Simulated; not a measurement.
# CH₃AlF₂O₂: two torsions

How does the energy of CH₃AlF₂O₂, SMILES OC(F)(F)[O][AlH2] change over two coordinates at once? A grid of runs gives the map.

The runs use an electronic-structure code; RHF/def2-SVP.

## Step 1: Starting geometry

SMILES `OC(F)(F)[O][AlH2]`, 9 atoms, charge 0, spin multiplicity 1.

Atoms are counted from 1 here; the program's logs count them from 0.

Bond lengths: O1–C2 1.360 Å, O1–H7 0.975 Å, C2–F3 1.372 Å, C2–F4 1.380 Å, C2–O5 1.357 Å, O5–Al6 1.758 Å, Al6–H8 1.587 Å, Al6–H9 1.587 Å. Angles: C2–O1–H7 105.9°, O1–C2–F3 108.6°, O1–C2–F4 110.2°, O1–C2–O5 112.3°, F3–C2–F4 104.8°, F3–C2–O5 110.9°, F4–C2–O5 109.7°, C2–O5–Al6 128.5°, O5–Al6–H8 120.4°, O5–Al6–H9 111.6°, H8–Al6–H9 127.9°.

As a file:

```xyz
9
CH3AlF2O2
O     1.9156   -1.0557    0.2225
C     0.6430   -0.6389    0.4614
F     0.5950   -0.0702    1.7092
F    -0.2088   -1.7227    0.5355
O     0.1987    0.2271   -0.4837
Al   -1.3314    1.0899   -0.5439
H     2.1173   -0.7863   -0.6930
H    -2.3898    0.9317    0.6276
H    -1.4510    1.9787   -1.8526
```

This geometry comes from a loose relaxation at PBE in a small basis, which is not shown.

## Step 2: Geometry optimisation

The input, input.yaml:

```yaml
crystal:
  periodic: [false, false, false]
  atoms:
    - { symbol: O, position_ang: [1.915559, -1.055718, 0.222499] }
    - { symbol: C, position_ang: [0.642964, -0.638861, 0.461376] }
    - { symbol: F, position_ang: [0.595007, -0.070203, 1.709153] }
    - { symbol: F, position_ang: [-0.208759, -1.722696, 0.535453] }
    - { symbol: O, position_ang: [0.1987, 0.227114, -0.483728] }
    - { symbol: Al, position_ang: [-1.331381, 1.089882, -0.543886] }
    - { symbol: H, position_ang: [2.117287, -0.786262, -0.693016] }
    - { symbol: H, position_ang: [-2.389758, 0.931698, 0.627602] }
    - { symbol: H, position_ang: [-1.45102, 1.978746, -1.852554] }
basis:
  gaussian: { orbitals: def2-SVP }
hamiltonian:
  xc: hf
output:
  forces: true
relax:
  f_tol: 0.003
  max_steps: 120
```

Command:

```
$ dft run input.yaml --threads 1 --pin off --max-ram 2560MiB --backend cpu --events-out ev --progress --plain --runs-dir out
```

Standard output:

```text
Warning: RAYON_NUM_THREADS=1 ignored (pool sized by the plan → 1); use --threads N
The last accepted step is kept in <dir> (removed where the run ends without a failure and the disk answers)
Engine: dft, aarch64-unknown-linux-gnu
Functional definition: HF
  exchange = exact_x
  correlation = 0
1071 factors; integrals over basis functions are off by at most 3.2e-4 eV
mean field evaluation 1: about -17133.0656 eV, gradient 5.1e1 eV
mean field evaluation 2: about -17133.2041 eV, gradient 5.2e1 eV
mean field evaluation 4: about -17138.1950 eV, gradient 3.1e0 eV
mean field evaluation 8: about -17138.2416 eV, gradient 2.8e-1 eV
mean field -17138.24179223 eV, -629.8187691470 hartree, gradient 3.1e-5 eV, S^2 0.000000; 0 other end points of the search recorded, 0 dependent functions left out
the calculation of the forces begins
reference -17138.24179223 eV, -629.8187691470 hartree; 28, 28 occupied and 75, 75 virtual orbitals, 1071 factors
relax step   1: F+E_penalty+E_count = -17138.24179223 eV  Δ(F+E_penalty+E_count) = +0.000e0 eV  max|allowed force component| = 1.928e0 eV/Å  Δτ_max = 0.0000 Å  (36 SCF iters, accepted)
these checks for a lower state are left out or cut short: starts, cluster_reference, orbital_swaps, neighbouring_geometries, increment
1071 factors; integrals over basis functions are off by at most 3.1e-4 eV
mean field evaluation 16: about -17138.4147 eV, gradient 7.7e-1 eV
mean field -17138.41571346 eV, -629.8251606344 hartree, gradient 7.7e-5 eV, S^2 0.000000; 0 other end points of the search recorded, 0 dependent functions left out
the calculation of the forces begins
reference -17138.41571346 eV, -629.8251606344 hartree; 28, 28 occupied and 75, 75 virtual orbitals, 1071 factors
relax step   2: F+E_penalty+E_count = -17138.41571346 eV  Δ(F+E_penalty+E_count) = -1.739e-1 eV  max|allowed force component| = 6.958e-1 eV/Å  Δτ_max = 0.0329 Å  (33 SCF iters, accepted)
these checks for a lower state are left out or cut short: starts, cluster_reference, orbital_swaps, neighbouring_geometries, increment
1071 factors; integrals over basis functions are off by at most 3.1e-4 eV
mean field -17138.44038633 eV, -629.8260673457 hartree, gradient 7.3e-5 eV, S^2 0.000000; 0 other end points of the search recorded, 0 dependent functions left out
the calculation of the forces begins
reference -17138.44038633 eV, -629.8260673457 hartree; 28, 28 occupied and 75, 75 virtual orbitals, 1071 factors
relax step   3: F+E_penalty+E_count = -17138.44038633 eV  Δ(F+E_penalty+E_count) = -2.467e-2 eV  max|allowed force component| = 2.692e-1 eV/Å  Δτ_max = 0.0229 Å  (33 SCF iters, accepted)
these checks for a lower state are left out or cut short: starts, cluster_reference, orbital_swaps, neighbouring_geometries, increment
1071 factors; integrals over basis functions are off by at most 3.1e-4 eV
mean field evaluation 32: about -17138.4468 eV, gradient 6.1e-3 eV
mean field -17138.44680403 eV, -629.8263031915 hartree, gradient 7.5e-5 eV, S^2 0.000000; 0 other end points of the search recorded, 0 dependent functions left out
the calculation of the forces begins
reference -17138.44680403 eV, -629.8263031915 hartree; 28, 28 occupied and 75, 75 virtual orbitals, 1071 factors
relax step   4: F+E_penalty+E_count = -17138.44680403 eV  Δ(F+E_penalty+E_count) = -6.418e-3 eV  max|allowed force component| = 3.120e-1 eV/Å  Δτ_max = 0.0623 Å  (33 SCF iters, accepted)
these checks for a lower state are left out or cut short: starts, cluster_reference, orbital_swaps, neighbouring_geometries, increment
1071 factors; integrals over basis functions are off by at most 3.1e-4 eV
mean field -17138.45156764 eV, -629.8264782509 hartree, gradient 7.5e-5 eV, S^2 0.000000; 0 other end points of the search recorded, 0 dependent functions left out
the calculation of the forces begins
reference -17138.45156764 eV, -629.8264782509 hartree; 28, 28 occupied and 75, 75 virtual orbitals, 1071 factors
relax step   5: F+E_penalty+E_count = -17138.45156764 eV  Δ(F+E_penalty+E_count) = -4.764e-3 eV  max|allowed force component| = 1.440e-1 eV/Å  Δτ_max = 0.0424 Å  (34 SCF iters, accepted)
these checks for a lower state are left out or cut short: starts, cluster_reference, orbital_swaps, neighbouring_geometries, increment
1071 factors; integrals over basis functions are off by at most 3.1e-4 eV
mean field -17138.45177959 eV, -629.8264860402 hartree, gradient 7.6e-5 eV, S^2 0.000000; 0 other end points of the search recorded, 0 dependent functions left out
the calculation of the forces begins
reference -17138.45177959 eV, -629.8264860402 hartree; 28, 28 occupied and 75, 75 virtual orbitals, 1071 factors
relax step   6: F+E_penalty+E_count = -17138.45177959 eV  Δ(F+E_penalty+E_count) = -2.120e-4 eV  max|allowed force component| = 1.307e-1 eV/Å  Δτ_max = 0.0033 Å  (34 SCF iters, accepted)
these checks for a lower state are left out or cut short: starts, cluster_reference, orbital_swaps, neighbouring_geometries, increment
1071 factors; integrals over basis functions are off by at most 3.1e-4 eV
mean field -17138.45331853 eV, -629.8265425952 hartree, gradient 7.5e-5 eV, S^2 0.000000; 0 other end points of the search recorded, 0 dependent functions left out
the calculation of the forces begins
reference -17138.45331853 eV, -629.8265425952 hartree; 28, 28 occupied and 75, 75 virtual orbitals, 1071 factors
relax step   7: F+E_penalty+E_count = -17138.45331853 eV  Δ(F+E_penalty+E_count) = -1.539e-3 eV  max|allowed force component| = 6.527e-2 eV/Å  Δτ_max = 0.0411 Å  (33 SCF iters, accepted)
these checks for a lower state are left out or cut short: starts, cluster_reference, orbital_swaps, neighbouring_geometries, increment
1071 factors; integrals over basis functions are off by at most 3.0e-4 eV
mean field -17138.45393026 eV, -629.8265650756 hartree, gradient 7.5e-5 eV, S^2 0.000000; 0 other end points of the search recorded, 0 dependent functions left out
the calculation of the forces begins
reference -17138.45393026 eV, -629.8265650756 hartree; 28, 28 occupied and 75, 75 virtual orbitals, 1071 factors
relax step   8: F+E_penalty+E_count = -17138.45393026 eV  Δ(F+E_penalty+E_count) = -6.117e-4 eV  max|allowed force component| = 2.406e-2 eV/Å  Δτ_max = 0.0283 Å  (33 SCF iters, accepted)
these checks for a lower state are left out or cut short: starts, cluster_reference, orbital_swaps, neighbouring_geometries, increment
1071 factors; integrals over basis functions are off by at most 3.0e-4 eV
mean field evaluation 64: about -17138.2612 eV, gradient 2.7e-2 eV
mean field -17138.45368628 eV, -629.8265561095 hartree, gradient 7.5e-5 eV, S^2 0.000000; 0 other end points of the search recorded, 0 dependent functions left out
the calculation of the forces begins
reference -17138.45368628 eV, -629.8265561095 hartree; 28, 28 occupied and 75, 75 virtual orbitals, 1071 factors
relax step   9: F+E_penalty+E_count = -17138.45368628 eV  Δ(F+E_penalty+E_count) = +2.440e-4 eV  max|allowed force component| = 1.968e-1 eV/Å  Δτ_max = 0.0309 Å  (33 SCF iters, rejected (line search))
these checks for a lower state are left out or cut short: starts, cluster_reference, orbital_swaps, neighbouring_geometries, increment
1071 factors; integrals over basis functions are off by at most 3.1e-4 eV
mean field -17138.45410610 eV, -629.8265715379 hartree, gradient 7.6e-5 eV, S^2 0.000000; 0 other end points of the search recorded, 0 dependent functions left out
the calculation of the forces begins
reference -17138.45410610 eV, -629.8265715379 hartree; 28, 28 occupied and 75, 75 virtual orbitals, 1071 factors
relax step  10: F+E_penalty+E_count = -17138.45410610 eV  Δ(F+E_penalty+E_count) = -1.758e-4 eV  max|allowed force component| = 1.195e-2 eV/Å  Δτ_max = 0.0155 Å  (34 SCF iters, accepted)
these checks for a lower state are left out or cut short: starts, cluster_reference, orbital_swaps, neighbouring_geometries, increment
1071 factors; integrals over basis functions are off by at most 3.1e-4 eV
mean field -17138.45415145 eV, -629.8265732043 hartree, gradient 7.6e-5 eV, S^2 0.000000; 0 other end points of the search recorded, 0 dependent functions left out
the calculation of the forces begins
reference -17138.45415145 eV, -629.8265732043 hartree; 28, 28 occupied and 75, 75 virtual orbitals, 1071 factors
relax step  11: F+E_penalty+E_count = -17138.45415145 eV  Δ(F+E_penalty+E_count) = -4.535e-5 eV  max|allowed force component| = 3.294e-2 eV/Å  Δτ_max = 0.0128 Å  (34 SCF iters, accepted)
these checks for a lower state are left out or cut short: starts, cluster_reference, orbital_swaps, neighbouring_geometries, increment
1071 factors; integrals over basis functions are off by at most 3.1e-4 eV
mean field -17138.45417251 eV, -629.8265739782 hartree, gradient 7.6e-5 eV, S^2 0.000000; 0 other end points of the search recorded, 0 dependent functions left out
the calculation of the forces begins
reference -17138.45417251 eV, -629.8265739782 hartree; 28, 28 occupied and 75, 75 virtual orbitals, 1071 factors
relax step  12: F+E_penalty+E_count = -17138.45417251 eV  Δ(F+E_penalty+E_count) = -2.106e-5 eV  max|allowed force component| = 1.709e-2 eV/Å  Δτ_max = 0.0036 Å  (34 SCF iters, accepted)
these checks for a lower state are left out or cut short: starts, cluster_reference, orbital_swaps, neighbouring_geometries, increment
1071 factors; integrals over basis functions are off by at most 3.1e-4 eV
mean field evaluation 96: about -17138.4542 eV, gradient 9.7e-6 eV
mean field -17138.45420118 eV, -629.8265750318 hartree, gradient 7.6e-5 eV, S^2 0.000000; 0 other end points of the search recorded, 0 dependent functions left out
the calculation of the forces begins
reference -17138.45420118 eV, -629.8265750318 hartree; 28, 28 occupied and 75, 75 virtual orbitals, 1071 factors
relax step  13: F+E_penalty+E_count = -17138.45420118 eV  Δ(F+E_penalty+E_count) = -2.867e-5 eV  max|allowed force component| = 1.076e-2 eV/Å  Δτ_max = 0.0085 Å  (34 SCF iters, accepted)
these checks for a lower state are left out or cut short: starts, cluster_reference, orbital_swaps, neighbouring_geometries, increment
1071 factors; integrals over basis functions are off by at most 3.1e-4 eV
mean field -17138.45421251 eV, -629.8265754482 hartree, gradient 7.6e-5 eV, S^2 0.000000; 0 other end points of the search recorded, 0 dependent functions left out
the calculation of the forces begins
reference -17138.45421251 eV, -629.8265754482 hartree; 28, 28 occupied and 75, 75 virtual orbitals, 1071 factors
relax step  14: F+E_penalty+E_count = -17138.45421251 eV  Δ(F+E_penalty+E_count) = -1.133e-5 eV  max|allowed force component| = 8.472e-3 eV/Å  Δτ_max = 0.0098 Å  (34 SCF iters, accepted)
these checks for a lower state are left out or cut short: starts, cluster_reference, orbital_swaps, neighbouring_geometries, increment
1071 factors; integrals over basis functions are off by at most 3.1e-4 eV
mean field -17138.45419913 eV, -629.8265749565 hartree, gradient 7.6e-5 eV, S^2 0.000000; 0 other end points of the search recorded, 0 dependent functions left out
the calculation of the forces begins
reference -17138.45419913 eV, -629.8265749565 hartree; 28, 28 occupied and 75, 75 virtual orbitals, 1071 factors
relax step  15: F+E_penalty+E_count = -17138.45419913 eV  Δ(F+E_penalty+E_count) = +1.338e-5 eV  max|allowed force component| = 1.264e-2 eV/Å  Δτ_max = 0.0082 Å  (34 SCF iters, rejected (line search))
these checks for a lower state are left out or cut short: starts, cluster_reference, orbital_swaps, neighbouring_geometries, increment
1071 factors; integrals over basis functions are off by at most 3.1e-4 eV
mean field -17138.45421658 eV, -629.8265755976 hartree, gradient 7.6e-5 eV, S^2 0.000000; 0 other end points of the search recorded, 0 dependent functions left out
the calculation of the forces begins
reference -17138.45421658 eV, -629.8265755976 hartree; 28, 28 occupied and 75, 75 virtual orbitals, 1071 factors
relax step  16: F+E_penalty+E_count = -17138.45421658 eV  Δ(F+E_penalty+E_count) = -4.066e-6 eV  max|allowed force component| = 3.537e-3 eV/Å  Δτ_max = 0.0040 Å  (34 SCF iters, accepted)
these checks for a lower state are left out or cut short: starts, cluster_reference, orbital_swaps, neighbouring_geometries, increment
1071 factors; integrals over basis functions are off by at most 3.1e-4 eV
mean field -17138.45421711 eV, -629.8265756173 hartree, gradient 7.6e-5 eV, S^2 0.000000; 0 other end points of the search recorded, 0 dependent functions left out
the calculation of the forces begins
reference -17138.45421711 eV, -629.8265756173 hartree; 28, 28 occupied and 75, 75 virtual orbitals, 1071 factors
relax step  17: F+E_penalty+E_count = -17138.45421711 eV  Δ(F+E_penalty+E_count) = -5.352e-7 eV  max|allowed force component| = 2.424e-3 eV/Å  Δτ_max = 0.0016 Å  (34 SCF iters, accepted)
1071 factors; integrals over basis functions are off by at most 3.1e-4 eV
mean field evaluation 128: about -17138.4532 eV, gradient 7.7e-1 eV
mean field -17138.45421711 eV, -629.8265756173 hartree, gradient 7.6e-5 eV, S^2 0.000000; 1 other end points of the search recorded, 0 dependent functions left out
the calculation of the forces begins
reference -17138.45421711 eV, -629.8265756173 hartree; 28, 28 occupied and 75, 75 virtual orbitals, 1071 factors
Total energy: -17138.45421711 eV, -629.8265756173 hartree
Atom 0 at     1.933296    -0.909455     0.211544 Å, force     0.000927    -0.000285     0.001799 eV/Å
Atom 1 at     0.651510    -0.644625     0.483953 Å, force    -0.000825    -0.002424     0.000232 eV/Å
Atom 2 at     0.592327    -0.163347     1.717482 Å, force    -0.000107     0.000084     0.000126 eV/Å
Atom 3 at    -0.058452    -1.777156     0.508701 Å, force     0.000427     0.000983     0.000294 eV/Å
Atom 4 at     0.103781     0.195110    -0.382722 Å, force    -0.000371     0.001345    -0.000622 eV/Å
Atom 5 at    -1.344893     1.116685    -0.544299 Å, force    -0.000141     0.000413    -0.000055 eV/Å
Atom 6 at     2.067192    -0.872349    -0.723801 Å, force     0.000081     0.000266    -0.001757 eV/Å
Atom 7 at    -2.434276     1.056998     0.577496 Å, force     0.000085    -0.000051    -0.000088 eV/Å
Atom 8 at    -1.421886     1.951839    -1.865455 Å, force    -0.000075    -0.000331     0.000071 eV/Å
Dipole moment:    -0.182517     0.307988    -0.532527 e Å
```

It took 40 s on 1 thread of Arm Neoverse V2, shared host; peak memory 0.2 GiB.

Relaxation path:

```
step  energy from step 1 (eV)  largest force component (eV/Å)
   1                   0.0000                          1.9282
   2                  -0.1739                          0.6958
   3                  -0.1986                          0.2692
   4                  -0.2050                          0.3120
   5                  -0.2098                          0.1440
   6                  -0.2100                          0.1307
   7                  -0.2115                          0.0653
   8                  -0.2121                          0.0241
   9                  -0.2119                          0.1968
  10                  -0.2123                          0.0120
  11                  -0.2124                          0.0329
  12                  -0.2124                          0.0171
  13                  -0.2124                          0.0108
  14                  -0.2124                          0.0085
  15                  -0.2124                          0.0126
  16                  -0.2124                          0.0035
  17                  -0.2124                          0.0024
```

Distances of close pairs at the start and the end, largest changes first:

```
  bond  before (Å)  after (Å)  change (Å)
 C2–F3       1.372      1.325      -0.047
 C2–F4       1.380      1.337      -0.044
O5–Al6       1.758      1.725      -0.033
 C2–O5       1.357      1.325      -0.031
 O1–H7       0.975      0.946      -0.030
 O1–C2       1.360      1.337      -0.023
Al6–H8       1.587      1.565      -0.022
Al6–H9       1.587      1.565      -0.022
```

## Step 3: The grid

First coordinate, dihedral C2–O5–Al6–H8: 15 values from −180 to 156 °, periodic. Second coordinate, dihedral O1–C2–O5–Al6: 15 values from −180 to 156 °, periodic.

Nothing else is relaxed (all other coordinates rigid). Energies count from the relaxed molecule at the same level. Points are written as (first, second).

Of the runs on the grid, 3 are shown in the steps below; the others differ only in the two coordinates.

## Step 4: Point (−84°, 132°)

The input, input.yaml:

```yaml
crystal:
  periodic: [false, false, false]
  atoms:
    - { symbol: O, position_ang: [1.933296, -0.909455, 0.211544] }
    - { symbol: C, position_ang: [0.65151, -0.644625, 0.483953] }
    - { symbol: F, position_ang: [0.592327, -0.163347, 1.717482] }
    - { symbol: F, position_ang: [-0.058452, -1.777156, 0.508701] }
    - { symbol: O, position_ang: [0.103781, 0.19511, -0.382722] }
    - { symbol: Al, position_ang: [-1.332329, 0.313855, -1.330114] }
    - { symbol: H, position_ang: [2.067192, -0.872349, -0.723801] }
    - { symbol: H, position_ang: [-1.40929, -0.401851, -2.719568] }
    - { symbol: H, position_ang: [-2.460153, 1.17337, -0.668214] }
basis:
  gaussian: { orbitals: def2-SVP }
hamiltonian:
  xc: hf
output:
  forces: true
```

Command:

```
$ dft run input.yaml --threads 1 --pin off --max-ram 2560MiB --backend cpu --events-out ev --progress --plain --runs-dir out
```

Standard output:

```text
Warning: RAYON_NUM_THREADS=1 ignored (pool sized by the plan → 1); use --threads N
[... 4 set-up lines as earlier in the session ...]
976 factors; integrals over basis functions are off by at most 1.3e-3 eV
mean field evaluation 1: about -17133.3951 eV, gradient 5.1e1 eV
mean field evaluation 2: about -17133.5213 eV, gradient 5.1e1 eV
mean field evaluation 4: about -17138.2878 eV, gradient 3.0e0 eV
mean field evaluation 8: about -17138.3287 eV, gradient 2.8e-1 eV
mean field -17138.32886379 eV, -629.8219689677 hartree, gradient 3.0e-5 eV, S^2 0.000000; 0 other end points of the search recorded, 0 dependent functions left out
the calculation of the forces begins
reference -17138.32886379 eV, -629.8219689677 hartree; 28, 28 occupied and 75, 75 virtual orbitals, 976 factors
Total energy: -17138.32886379 eV, -629.8219689677 hartree
Atom 0 at     1.933296    -0.909455     0.211544 Å, force     0.073121    -0.097894     0.015737 eV/Å
Atom 1 at     0.651510    -0.644625     0.483953 Å, force     0.280197     0.672538     0.217262 eV/Å
Atom 2 at     0.592327    -0.163347     1.717482 Å, force    -0.007551    -0.138074    -0.292602 eV/Å
Atom 3 at    -0.058452    -1.777156     0.508701 Å, force    -0.214892    -0.255765    -0.052505 eV/Å
Atom 4 at     0.103781     0.195110    -0.382722 Å, force     0.033746    -0.334424    -0.091880 eV/Å
Atom 5 at    -1.332329     0.313855    -1.330114 Å, force    -0.220439     0.103072     0.329984 eV/Å
Atom 6 at     2.067192    -0.872349    -0.723801 Å, force     0.037786     0.001813     0.053360 eV/Å
Atom 7 at    -1.409290    -0.401851    -2.719568 Å, force     0.098550     0.011864    -0.034798 eV/Å
Atom 8 at    -2.460153     1.173370    -0.668214 Å, force    -0.080518     0.036870    -0.144557 eV/Å
Dipole moment:    -0.160095     0.135957    -0.735797 e Å
```

Run time: 1.5 s. Hardware: 1 thread of Arm Neoverse V2, shared host; peak memory 0.18 GiB.

On the map this point reads 1011 cm⁻¹.

[end of part 1 of 2]
